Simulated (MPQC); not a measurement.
# One shape, several levels: GeH2 (SMILES [GeH2])

Wanted: a comparison of 6 runs (HF/STO-3G, HF/6-31G*, HF/def2-SVP, B3LYP/6-31G*, B3LYP/6-31G**, PBE0/def2-SVP) of GeH2. 

Program for the calculation: MPQC 2.3.1.

**1. The structure to begin with**

GeH2: 3 atoms, total charge 0, spin state singlet. SMILES: `[GeH2]`. The coordinates come from a PBE0-D4/def2-TZVP relaxation.

Bond lengths: Ge1–H2 1.595 Å, Ge1–H3 1.594 Å. Angles: H2–Ge1–H3 90.6°.

**2. Energy and gradient at HF/STO-3G (run 1)**

The input, input.in:

```
molecule<Molecule>: (
   symmetry = c1
   unit = angstrom
   { atoms geometry } = {
      Ge [ -0.570100 0.405100 -0.263700 ]
      H  [ 0.783000 0.743600 0.509000 ]
      H  [ -0.212900 -1.148700 -0.245300 ]
   }
)
basis<GaussianBasisSet>: (
   name = "STO-3G"
   molecule = $:molecule
   basisdir = "."
   puream = yes
)
mpqc: (
   checkpoint = no
   savestate = no
   restart = no
   do_energy = yes
   do_gradient = yes
   optimize = no
   mole<CLHF>: (
      molecule = $:molecule
      basis = $:basis
      total_charge = 0
      memory = 1000000000
      print_evals = yes
      maxiter = 120
      value_accuracy = 1e-08
      guess_wavefunction<CLHF>: (
         molecule = $:molecule
         total_charge = 0
         memory = 1000000000
         value_accuracy = 1e-3
         basis<GaussianBasisSet>: (
            name = "STO-3G"
            molecule = $:molecule
         )
      )
   )
)
```

The basis set STO-3G is read from a file made from the Basis Set Exchange's data (not shown).

Command:

```sh
$ mpqc input.in > input.out
```

What it wrote:

```text
MPQC: Massively Parallel Quantum Chemistry
[...]
      CLSCF::init: total charge = 0
[...]
      nbasis = 20
[...]
      iter     1 energy = -2052.4336688780 delta = 6.17145e-01
[...]
  LUMO is    18   A =   0.172666
  total scf energy = -2052.8209780634
[...]
Value of the MolecularEnergy: -2052.8209780634
  Gradient of the MolecularEnergy:
      1   -0.0472489126
      2    0.0335556936
      3   -0.0218570718
      4    0.0368147789
      5    0.0082692434
      6    0.0209171821
      7    0.0104341337
      8   -0.0418249371
      9    0.0009398897
  Function Parameters:
    value_accuracy    = 1.838306e-09 (1.000000e-08) (computed)
[...]
      symmetry = c1
[...]
```

It took 0.14 s on 1 thread of Arm Neoverse V1, shared host.

**3. Energy and gradient at HF/6-31G(d) (spherical functions) (run 2)**

The input, run.in:

```
molecule<Molecule>: (
    symmetry = c1
    unit = angstrom
    { atoms geometry } = {
        Ge [ -0.570100 0.405100 -0.263700 ]
        H  [ 0.783000 0.743600 0.509000 ]
        H  [ -0.212900 -1.148700 -0.245300 ]
    }
)
basis<GaussianBasisSet>: (
    name = "6-31G*"
    molecule = $:molecule
    basisdir = "."
    puream = yes
)
mpqc: (
    checkpoint = no
    savestate = no
    restart = no
    do_energy = yes
    do_gradient = yes
    optimize = no
    mole<CLHF>: (
        molecule = $:molecule
        basis = $:basis
        total_charge = 0
        memory = 1000000000
        print_evals = yes
        maxiter = 120
        value_accuracy = 1e-08
        guess_wavefunction<ExtendedHuckelWfn>: (
            molecule = $:molecule
            total_charge = 0
            multiplicity = 1
            basis<GaussianBasisSet>: (
                name = "STO-3G"
                molecule = $:molecule
            )
        )
    )
)
```

The basis set 6-31G* is read from a file made from the Basis Set Exchange's data (not shown).

Command:

```sh
$ mpqc -o run.out run.in
```

What it wrote:

```text
MPQC: Massively Parallel Quantum Chemistry
[...]
  CLSCF::init: total charge = 0
[...]
  nbasis = 36
[...]
  iter     1 energy = -1915.1993452745 delta = 3.02303e-01
[...]
  LUMO is    18   A =   0.003396
  total scf energy = -2076.1832263670
[...]
Value of the MolecularEnergy: -2076.1832263670
  Gradient of the MolecularEnergy:
      1   -0.0038762350
      2    0.0027324792
      3   -0.0017954258
      4    0.0018909432
      5   -0.0014746666
      6    0.0008598605
      7    0.0019852917
      8   -0.0012578127
      9    0.0009355653
  Function Parameters:
    value_accuracy    = 6.222134e-09 (1.000000e-08) (computed)
[...]
      symmetry = c1
[...]
```

Wall time 0.66 s (1 thread of Arm Neoverse V1, shared host).

Run 3 isn't shown in full; the table further down has it.

**4. Energy and forces at B3LYP/6-31G(d) (spherical functions) (run 4)**

The input, mol.in:

```
molecule<Molecule>: (
    symmetry = c1
    unit = bohr
    { atoms geometry } = {
        Ge [ -1.07733286   0.76552805  -0.49832078 ]
        H  [ 1.47965556   1.40520035   0.96187060 ]
        H  [ -0.40232269  -2.17072840  -0.46354982 ]
    }
)
basis<GaussianBasisSet>: (
    name = "6-31G*"
    molecule = $:molecule
    basisdir = "."
    puream = yes
)
mpqc: (
    checkpoint = no
    savestate = no
    restart = no
    do_energy = yes
    do_gradient = yes
    optimize = no
    mole<CLKS>: (
        molecule = $:molecule
        basis = $:basis
        total_charge = 0
        memory = 1000000000
        print_evals = yes
        maxiter = 120
        value_accuracy = 1e-08
        functional<StdDenFunctional>: ( name = "B3LYP" )
        integrator<RadialAngularIntegrator>: ( grid = xfine )
        guess_wavefunction<CLHF>: (
            molecule = $:molecule
            total_charge = 0
            memory = 1000000000
            value_accuracy = 1e-3
            basis<GaussianBasisSet>: (
                name = "STO-3G"
                molecule = $:molecule
            )
        )
    )
)
```

The basis set 6-31G* is read from a file made from the Basis Set Exchange's data (not shown).

Command:

```sh
$ mpqc -o mol.out mol.in
```

What it wrote:

```text
MPQC: Massively Parallel Quantum Chemistry
[...]
      CLSCF::init: total charge = 0
[...]
      nbasis = 20
[...]
      iter     1 energy = -2052.4336688293 delta = 6.17145e-01
[...]
  WARNING: BeckeIntegrationWeight usually uses the atomic maximum
           probability radius, however this is not available for
[...]
  Integrated electron density error = 0.000306934838
  iter     1 energy = -2075.6695807586 delta = 3.30168e-01
[...]
  Integrated electron density error = 0.000000019390
  iter    11 energy = -2077.9097166045 delta = 1.11997e-07
  Integrated electron density error = 0.000000019392
  iter    12 energy = -2077.9097166045 delta = 4.31393e-08
  Integrated electron density error = 0.000000019393
  iter    13 energy = -2077.9097166045 delta = 1.01114e-08
[...]
  LUMO is    18   A =  -0.120332
  total scf energy = -2077.9097166045
[...]
  Integrated electron density error = 0.000000016514
  Total Gradient:
[...]
Value of the MolecularEnergy: -2077.9097166045
  Gradient of the MolecularEnergy:
      1    0.0043339931
      2   -0.0031007917
      3    0.0020023924
      4   -0.0032321569
      5   -0.0004918655
      6   -0.0018100890
      7   -0.0011018362
      8    0.0035926572
      9   -0.0001923034
  Closed Shell Kohn-Sham (CLKS) Parameters:
    Function Parameters:
[...]
        symmetry = c1
[...]
```

Wall time 7.5 s (1 thread of Arm Neoverse V1, shared host).

Run 5 isn't shown in full; the table further down has it.

**5. Energy and forces at PBE0/def2-SVP (run 6)**

The input, job.in:

```
% GeH2
molecule<Molecule>: (
   symmetry = c1
   unit = bohr
   { atoms geometry } = {
      Ge [ -1.07733286     0.76552805    -0.49832078 ]
      H  [ 1.47965556     1.40520035     0.96187060 ]
      H  [ -0.40232269    -2.17072840    -0.46354982 ]
   }
)
basis<GaussianBasisSet>: (
   name = "def2-SVP"
   molecule = $:molecule
   basisdir = "."
   puream = yes
)
mpqc: (
   checkpoint = no
   savestate = no
   restart = no
   do_energy = yes
   do_gradient = yes
   optimize = no
   mole<CLKS>: (
      molecule = $:molecule
      basis = $:basis
      total_charge = 0
      memory = 1000000000
      print_evals = yes
      maxiter = 120
      value_accuracy = 1e-08
      functional<SumDenFunctional>: (
         a0 = 0.25
         coefs = [ 0.75 1 ]
         funcs: [ <PBEXFunctional>: () <PBECFunctional>: () ]
      )
      integrator<RadialAngularIntegrator>: ( grid = xfine )
      guess_wavefunction<CLHF>: (
         molecule = $:molecule
         total_charge = 0
         memory = 1000000000
         value_accuracy = 1e-3
         basis<GaussianBasisSet>: (
            name = "3-21G"
            molecule = $:molecule
         )
      )
   )
)
```

The basis set def2-SVP is read from a file made from the Basis Set Exchange's data (not shown).

Command:

```sh
$ mpqc job.in > job.out
```

What it wrote:

```text
MPQC: Massively Parallel Quantum Chemistry
[...]
      CLSCF::init: total charge = 0
[...]
      nbasis = 27
[...]
      iter     1 energy = -2062.8640024586 delta = 5.98716e-01
[...]
  WARNING: BeckeIntegrationWeight usually uses the atomic maximum
           probability radius, however this is not available for
[...]
  Integrated electron density error = 0.000063355418
  iter     1 energy = -2077.2907596763 delta = 2.88675e-01
[...]
  Integrated electron density error = -0.000000032510
  iter     9 energy = -2077.6134125575 delta = 8.41993e-07
  Integrated electron density error = -0.000000032511
  iter    10 energy = -2077.6134125575 delta = 3.77432e-07
  Integrated electron density error = -0.000000032509
  iter    11 energy = -2077.6134125575 delta = 4.31202e-08
[...]
  LUMO is    18   A =  -0.110969
  total scf energy = -2077.6134125575
[...]
  Integrated electron density error = -0.000000033900
  Total Gradient:
[...]
Value of the MolecularEnergy: -2077.6134125575
  Gradient of the MolecularEnergy:
      1    0.0006250182
      2   -0.0004652337
      3    0.0002868822
      4   -0.0005378214
      5   -0.0002134249
      6   -0.0003160835
      7   -0.0000871968
      8    0.0006786586
      9    0.0000292013
  Closed Shell Kohn-Sham (CLKS) Parameters:
    Function Parameters:
[...]
        symmetry = c1
[...]
```

Run time: 9.6 s. Hardware: 1 thread of Arm Neoverse V1, shared host.

**6. The series**

| run | level | starting guess | integration grid | energy (Eh) | HOMO energy (eV) | LUMO energy (eV) | HOMO–LUMO gap (eV) | wall time |
| --- | --- | --- | --- | --- | --- | --- | --- | --- |
| 1 | HF/STO-3G | STO-3G | – | -2052.820978 | -6.31 | 4.70 | 11.01 | 0.14 s |
| 2 | HF/6-31G* (spherical functions) | huckel STO-3G | – | -2076.183226 | -9.17 | 0.09 | 9.26 | 0.66 s |
| 3 | HF/def2-SVP | STO-3G | – | -2076.211534 | -9.18 | 0.20 | 9.38 | 0.72 s |
| 4 | B3LYP/6-31G* (spherical functions) | STO-3G | xfine | -2077.909717 | -6.70 | -3.27 | 3.42 | 7.5 s |
| 5 | B3LYP/6-31G** (spherical functions) | 3-21G | xfine | -2077.911816 | -6.69 | -3.28 | 3.41 | 9.3 s |
| 6 | PBE0/def2-SVP | 3-21G | xfine | -2077.613413 | -6.86 | -3.02 | 3.84 | 9.6 s |

**7. Results**

| quantity | value |
| --- | --- |
| run 6: total energy | -2077.61341 Eh |
| run 6: HOMO energy | -6.86 eV |
| run 6: LUMO energy | -3.02 eV |
| run 6: HOMO–LUMO gap | 3.84 eV |
| run 6: largest force on an atom | 0.043 eV/Å |

**Reading.** The HOMO–LUMO gap runs from 3.41 eV (B3LYP/6-31G**) to 11.01 eV (HF/STO-3G). The two ends differ in method and basis. Totals of different functionals can't be ranked against each other. In run 1 the basis is minimal, so dipoles, gaps and forces are rough. All runs together took 28 s, the longest 9.6 s.
